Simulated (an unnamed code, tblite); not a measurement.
CsH: GFN1-xTB, run from Python

These are simulated results from tblite 0.8.0, not measurements. The cell was built from a prototype and was relaxed with r2SCAN in plane waves (unnamed code). Not every such cell is a known phase. All runs are without spin polarisation.

Space group F-43m (No. 216), cubic; a = 6.990 Å in the conventional setting, 42.70 Å³ an atom. Cs has 4 H at 3.03 Å; H has 4 Cs at 3.03 Å.

tblite solves periodic systems at the zone centre alone, so the script builds a cluster of 2×2×2 conventional cells (64 atoms), which folds in a coarse mesh of k points.

Input script:

```python
import json
from ase import Atoms
from ase.build import make_supercell
from ase.units import Bohr, GPa, Hartree
from tblite.interface import Calculator

atoms = Atoms(['Cs', 'H'],
              cell=[[0.0, 3.495175, 3.495175], [3.495175, 0.0, 3.495175], [3.495175, 3.495175, 0.0]],
              scaled_positions=[[0.0, 0.0, 0.0], [0.25, 0.25, 0.25]],
              pbc=True)
cluster = make_supercell(atoms, [[-2, 2, 2], [-2, -2, 2], [2, -2, 2]])
calc = Calculator('GFN1-xTB', cluster.numbers, cluster.positions / Bohr, lattice=cluster.cell[:] / Bohr, periodic=cluster.pbc)
calc.set('temperature', 0.02 / Hartree)
calc.set('max-iter', 150)
res = calc.singlepoint()
levels = res.get('orbital-energies') * Hartree
nv = round(res.get('orbital-occupations').sum() / 2)
cells = len(cluster) // len(atoms)
out = {'energy_per_cell': res.get('energy') * Hartree / cells, 'homo': levels[nv - 1], 'lumo': levels[nv],
       'stress': (-res.get('virial') * Hartree / cluster.get_volume() / GPa).tolist(), 'charges': res.get('charges')[:len(atoms)].tolist(), 'electrons': 2 * nv / cells}
json.dump(out, open('results.json', 'w'))
for key, value in out.items():
    print(key, value)
```

Command: `python run.py`.

Output:

```
------------------------------------------------------------
  cycle        total energy    energy error   density error
------------------------------------------------------------
      1      51.80187227880   5.1910175E+01   5.8689009E-01
      2      1006.334999184   9.5453313E+02   1.1961911E+00
      3      3066.611242081   2.0602762E+03   1.7982613E+00
      4      455.7916286720  -2.6108196E+03   6.8280040E-01
      5      253.2559212355  -2.0253571E+02   5.2040775E-01
      6      245.9755799538  -7.2803413E+00   5.1713523E-01
      7      175.9924445789  -6.9983135E+01   4.5385910E-01
      8      193.0171822605   1.7024738E+01   4.5939039E-01
      9      5.462601184799  -1.8755458E+02   2.1748098E-01
     10     -4.399702713887  -9.8623039E+00   1.5084736E-01
     11      25.80742618006   3.0207129E+01   2.8595215E-01
     12     -20.29441714475  -4.6101843E+01   1.0299649E-01
     13     -27.34726030991  -7.0528432E+00   5.5432270E-02
     14     -28.58074268357  -1.2334824E+00   5.7545276E-03
     15     -28.57561385997   5.1288236E-03   6.6744646E-03
     16     -28.59486553207  -1.9251672E-02   3.7911208E-03
     17     -28.60339652867  -8.5309966E-03   1.1082543E-03
     18     -28.60403818981  -6.4166114E-04   9.5056699E-05
     19     -28.60404096834  -2.7785298E-06   7.1494839E-05
     20     -28.60404365822  -2.6898793E-06   1.0474654E-05
     21     -28.60404371863  -6.0405732E-08   2.4446450E-06
------------------------------------------------------------

energy_per_cell -24.32361485892175
homo 49.615470258246816
lumo 53.72237906179625
stress [[-4.42320348556561, 0.0011582359516037468, -0.0011582359516084813], [0.0011582359516037473, -4.4232034855656135, -0.0011582359516043956], [-0.0011582359516084826, -0.0011582359516043922, -4.423203485565585]]
charges [0.6488216725079993, -0.6537024069421863]
electrons 2.0
```

The cycle table is in hartree for the whole cluster, and the lines after it are in eV (the energy for one cell). The printed stress is in GPa and positive in compression, and the pressure is its mean diagonal.

GFN1-xTB gives a gap of 4.11 eV. On the same cell, plane-wave PBE (unnamed code, 6×6×6 k points and the special points) gives a gap of 2.87 eV and r2SCAN a gap of 3.14 eV; on shared hosts these took about 2 and 5 core-seconds on the 2-atom cell. Spin-orbit coupling, left out in all these runs, can cut or reorder the gap by tenths of an eV, up to about 1 eV with Pb or Bi. xTB was fitted to molecules, so gaps, charges and pressures of solids can be far off, and the gap also depends on the size of the cluster.

The same script was run on cells scaled at fixed shape and fractional coordinates:

```csv
volume (Å³/atom),energy (meV/atom),"pressure (GPa, positive in compression)",gap (eV)
37.57,-154.6,-5.28,4.65
40.14,-73.9,-4.82,4.36
42.70,0.0,-4.42,4.11
45.26,67.8,-4.06,3.89
47.82,130.1,-3.73,3.70
```

The minimum lies beyond the smallest of these volumes.

xTB was fitted mostly to molecules, and a small cluster samples few k points, so gaps, pressures and kinks along a curve can be far from a solid's.

Spin-orbit coupling is left out.
